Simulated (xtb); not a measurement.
**C3H7Al (SMILES C/C=[CH]\[AlH2]) at GFN2-xTB**

Aim: the electronic atomisation energy of C3H7Al at GFN2-xTB, from 4 runs. 

The results are computed with xtb 6.7.1.

1 further run of the same task is left out (set aside as unsound or not needed).

### Step 1. The system as given

The species is C3H7Al (11 atoms), meant as a singlet with charge 0. As SMILES, `C/C=[CH]\[AlH2]`. The shape comes from GFN2-xTB, which is rough for such elements, and wasn't checked as a minimum.

Bond lengths: C1–C2 1.491 Å, C2–C3 1.337 Å, C3–Al4 1.975 Å, C1–H5 1.089 Å, C1–H6 1.090 Å, C1–H7 1.092 Å, C2–H8 1.089 Å, C3–H9 1.098 Å, Al4–H10 1.554 Å, Al4–H11 1.553 Å. Some angles: C1–C2–C3 122.9°, C2–C3–Al4 127.5°, C1–C2–H8 115.0°, C3–C2–H8 122.0°, C2–C1–H5 110.5°, C2–C1–H6 110.5°, C2–C1–H7 109.5°, C2–C3–H9 115.8°, Al4–C3–H9 116.7°, C3–Al4–H10 126.9°.

### Step 2. Energy and gradient at GFN2-xTB

File .CHRG:

```
0
```

File .UHF:

```
0
```

File coord:

```
$coord angs
    -0.6849600     1.3492100     0.2009900  C
    -0.4689800     0.1260400     1.0266400  C
     0.1906100    -0.9469600     0.5773000  C
     1.0148800    -1.1933300    -1.2003100  Al
    -1.7498600     1.5411200     0.0746900  H
    -0.2498600     2.2208500     0.6887900  H
    -0.2227200     1.2136900    -0.7794500  H
    -0.8873500     0.1682600     2.0307900  H
     0.2874600    -1.7799100     1.2855800  H
     0.8271200    -0.2878800    -2.4495100  H
     1.9436700    -2.4111100    -1.4555100  H
$end
```

The run is started by

```console
$ xtb coord --grad --gfn 2 --json | tee run.log
```

Standard output:

```text
* xtb version 6.7.1
[...]
          :  # basis functions                  29          :
[...]
          :  # electrons                        22          :
[...]
          :  Hamiltonian                  GFN2-xTB          :
[...]
          :  net charge                          0          :
          :  unpaired electrons                  0          :
[...]
   *** convergence criteria satisfied after 13 iterations ***
[...]
         ::                     SUMMARY                     ::
         :::::::::::::::::::::::::::::::::::::::::::::::::::::
         :: total energy             -11.011011933524 Eh    ::
         :: gradient norm              0.000833831423 Eh/a0 ::
         :: HOMO-LUMO gap              3.915375152307 eV    ::
         ::.................................................::
         :: SCC energy               -11.181706683503 Eh    ::
         :: -> isotropic ES            0.026790341485 Eh    ::
         :: -> anisotropic ES          0.005151425517 Eh    ::
         :: -> anisotropic XC         -0.001784670364 Eh    ::
         :: -> dispersion             -0.005513135510 Eh    ::
         :: repulsion energy           0.170694749979 Eh    ::
         :: add. restraining           0.000000000000 Eh    ::
         :: total charge               0.000000000000 e     ::
         :::::::::::::::::::::::::::::::::::::::::::::::::::::
[...]
        11        2.0000           -0.3791670             -10.3177 (HOMO)
        12                         -0.2352796              -6.4023 (LUMO)
[...]
     #   Z          covCN         q      C6AA      α(0)
     1   6 C        3.756    -0.114    22.729     6.798
     2   6 C        2.901    -0.005    28.146     8.699
     3   6 C        2.748    -0.160    32.104     9.278
     4  13 Al       2.617     0.352    94.410    19.852
     5   1 H        0.925     0.054     2.268     2.355
     6   1 H        0.925     0.051     2.308     2.376
     7   1 H        0.924     0.070     2.083     2.257
     8   1 H        0.925     0.026     2.639     2.541
     9   1 H        0.924     0.052     2.295     2.369
    10   1 H        0.880    -0.169     8.755     4.632
    11   1 H        0.880    -0.159     8.202     4.483
[...]
     #   Z sym  total        # sym  WBO       # sym  WBO       # sym  WBO
 ---------------------------------------------------------------------------
     1   6 C    3.997 --     2 C    1.041     6 H    0.967     5 H    0.966
                             7 H    0.947
     2   6 C    3.989 --     3 C    1.849     1 C    1.041     8 H    0.960
                             4 Al   0.131
     3   6 C    3.921 --     2 C    1.849     4 Al   1.029     9 H    0.907
     4  13 Al   3.120 --     3 C    1.029    11 H    0.894    10 H    0.892
                             2 C    0.131
     5   1 H    0.997 --     1 C    0.966
     6   1 H    0.997 --     1 C    0.967
     7   1 H    0.995 --     1 C    0.947
     8   1 H    0.999 --     2 C    0.960
     9   1 H    0.997 --     3 C    0.907
    10   1 H    0.972 --     4 Al   0.892
[...]
molecular dipole:
                 x           y           z       tot (Debye)
 q only:       -0.327       0.383       0.391
   full:       -0.397       0.401       0.550       2.002
molecular quadrupole (traceless):
[...]
          | TOTAL ENERGY              -11.011011933524 Eh   |
          | GRADIENT NORM               0.000833831423 Eh/α |
          | HOMO-LUMO GAP               3.915375152307 eV   |
           -------------------------------------------------
[...]
```

Standard error:

```text
normal termination of xtb
```

It took 0.029 s on 1 thread of Intel Xeon 6975P-C (Granite Rapids), shared host.

### Step 3. The Al atom: a single-point energy at GFN2-xTB

File xtb.inp:

```
$chrg 0
$spin 1
$end
```

File in.coord:

```
$coord angs
     0.0000000     0.0000000     0.0000000  Al
$end
```

Run the same way, it converges to -0.90533 Eh (log not shown).

### Step 4. The C atom: the energy at GFN2-xTB

.CHRG is that of step 2.

File .UHF:

```
2
```

File mol.coord:

```
$coord
      0.000000000000      0.000000000000      0.000000000000  c
$end
```

Run the same way, it converges to -1.79330 Eh (log not shown).

### Step 5. The H atom: a single-point energy at GFN2-xTB

File geom.xyz:

```xyz
1

H      0.00000     0.00000     0.00000
```

Run the same way, it converges to -0.39348 Eh (log not shown).

### Step 6. Outcome

At GFN2-xTB:

```
                                quantity          value
                  molecule: total energy   -11.01101 Eh
                 molecule: dipole moment         2.00 D
                   molecule: HOMO energy      -10.32 eV
                   molecule: LUMO energy       -6.40 eV
                 molecule: HOMO–LUMO gap        3.92 eV
             molecule: dispersion energy  -14.47 kJ/mol
      molecule: largest force on an atom     0.025 eV/Å
molecule: mean polarisability (D4 model)     65.6 bohr³
                   Al atom: total energy    -0.90533 Eh
                  Al atom: dipole moment         0.00 D
    Al atom: HOMO energy (partly filled)       -5.93 eV
                    Al atom: LUMO energy       -5.93 eV
 Al atom: mean polarisability (D4 model)     60.9 bohr³
                    C atom: total energy    -1.79330 Eh
                   C atom: dipole moment         0.00 D
     C atom: HOMO energy (partly filled)      -12.88 eV
                     C atom: LUMO energy      -12.88 eV
  C atom: mean polarisability (D4 model)     12.3 bohr³
                    H atom: total energy    -0.39348 Eh
                   H atom: dipole moment         0.00 D
     H atom: HOMO energy (partly filled)      -10.71 eV
  H atom: mean polarisability (D4 model)      5.0 bohr³
           electronic atomisation energy      53.645 eV
```

In words: The method runs without spin polarisation, so open shells lack the exchange term that lowers high spin: such energies come out too high. Taking the molecule apart into free atoms costs 53.64 eV (1237 kcal/mol), before zero-point energy and without spin-orbit coupling. Tight-binding and semi-empirical models aren't fitted to free atoms, so this value can be far from the true one. Mulliken charges (molecule) run from -0.17 on H10 to +0.35 on Al4.
